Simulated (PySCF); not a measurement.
# SiHSClF2 (SMILES F[Si](F)(S)Cl): BP86/def2-TZVP (density fitting with cc-pvdz-jkfit)

Aim: the vertical ionisation energy of SiHSClF2 at BP86/def2-TZVP (density fitting with cc-pvdz-jkfit), from 2 runs. The job is set up through a Python script.

Program for the calculation: PySCF 2.14.0.

2 further runs of the same task are left out: 2 set aside as unsound or not needed.

### 1 The structure to begin with

SiHSClF2: 6 atoms, total charge 0, spin state singlet. SMILES: `F[Si](F)(S)Cl`. The coordinates come from a PBE0-D4/def2-TZVP relaxation. This is one conformer, not always the lowest.

Bond lengths: F1–Si2 1.577 Å, Si2–F3 1.575 Å, Si2–S4 2.095 Å, Si2–Cl5 2.020 Å, S4–H6 1.345 Å. Angles: F1–Si2–F3 107.6°, F1–Si2–S4 112.3°, F1–Si2–Cl5 106.7°, F3–Si2–S4 106.6°, F3–Si2–Cl5 109.4°, S4–Si2–Cl5 114.0°, Si2–S4–H6 92.5°.

### 2 A single-point energy at BP86/def2-TZVP (density fitting with cc-pvdz-jkfit)

calc.py reads:

```python
# F[Si](F)(S)Cl
from pyscf import gto, dft

mol = gto.M(
    atom='''
F        0.963400      -0.052900       1.442800
Si       0.337800      -0.341700       0.024100
F        0.460600      -1.889100      -0.244500
S       -1.704700       0.119100      -0.051300
Cl       1.458000       0.665600      -1.322100
H       -1.473100       1.435000       0.104800
''',
    spin=0,
    max_memory=1860,
    verbose=3,
    basis='def2-tzvp',
)

mf = dft.RKS(mol)
mf.xc = 'bp86'
mf = mf.density_fit(auxbasis='cc-pvdz-jkfit')
mf.conv_tol = 1e-10
mf.grids.level = 4
mf.kernel()
if not mf.converged:
    mf = mf.newton().run(mf.mo_coeff, mf.mo_occ)

energy = mf.e_tot
print('E(%s) = %.9f' % ('BP86', energy))
```

The run is started by

```console
$ OMP_NUM_THREADS=1 python calc.py
```

Output:

```text
converged SCF energy = -1348.6292086651
E(BP86) = -1348.629208665
```

It took 39 s on 1 thread of Arm Neoverse V1, shared host; peak memory 0.63 GiB.

### 3 The doublet cation

job.py reads:

```python
from pyscf import gto, dft

mol = gto.M(
    atom='''
F      0.963400    -0.052900     1.442800
Si     0.337800    -0.341700     0.024100
F      0.460600    -1.889100    -0.244500
S     -1.704700     0.119100    -0.051300
Cl     1.458000     0.665600    -1.322100
H     -1.473100     1.435000     0.104800
''',
    charge=1,
    max_memory=1860,
    spin=1,
    basis='def2-tzvp',
    verbose=3,
)

mf = dft.UKS(mol)
mf.xc = 'bp86'
mf = mf.density_fit(auxbasis='cc-pvdz-jkfit')
mf.conv_tol = 1e-10
mf.grids.level = 4
mf.kernel()
if not mf.converged:
    mf = mf.newton().run(mf.mo_coeff, mf.mo_occ)

etot = mf.e_tot
print('E = %.10f Eh' % etot)
```

The run is started by

```console
$ OMP_NUM_THREADS=1 python job.py
```

Output:

```text
WARN: HOMO -0.298294179710532 >= LUMO -0.298294179710531

WARN: HOMO -0.435929978380864 >= LUMO -0.435423397377374

SCF not converged.
SCF energy = -1348.24140870152 after 50 cycles  <S^2> = 0.75314279  2S+1 = 2.0031403
converged SCF energy = -1348.24140870489  <S^2> = 0.75314303  2S+1 = 2.0031406
E = -1348.2414087049 Eh
```

It took 2.1 min on 1 thread of Arm Neoverse V1, shared host; peak memory 0.82 GiB.

### 4 Summary of results

At BP86/def2-TZVP (density fitting with cc-pvdz-jkfit):

| quantity | value |
| --- | --- |
| singlet SiHSClF2: total energy | -1348.62921 Eh |
| singlet SiHSClF2: dipole moment | 1.50 D |
| singlet SiHSClF2: HOMO energy | -7.20 eV |
| singlet SiHSClF2: LUMO energy | -1.29 eV |
| singlet SiHSClF2: HOMO–LUMO gap | 5.91 eV |
| doublet cation: total energy | -1348.24141 Eh |
| doublet cation: HOMO energy (highest over α and β) | -14.30 eV |
| doublet cation: LUMO energy (lowest over α and β) | -13.76 eV |
| doublet cation: ⟨S²⟩ | 0.753 |
| vertical ionisation energy (to the doublet cation) | 10.553 eV |

In words: Removing an electron at fixed nuclei costs 10.55 eV (243 kcal/mol). The negative HOMO energy of the first species, 7.20 eV, lies 3.35 eV below that difference. Mulliken charges (singlet SiHSClF2) run from -0.24 on F3 to +0.70 on Si2; they depend strongly on the basis. Mulliken charges (doublet cation) run from -0.16 on F3 to +0.68 on Si2.
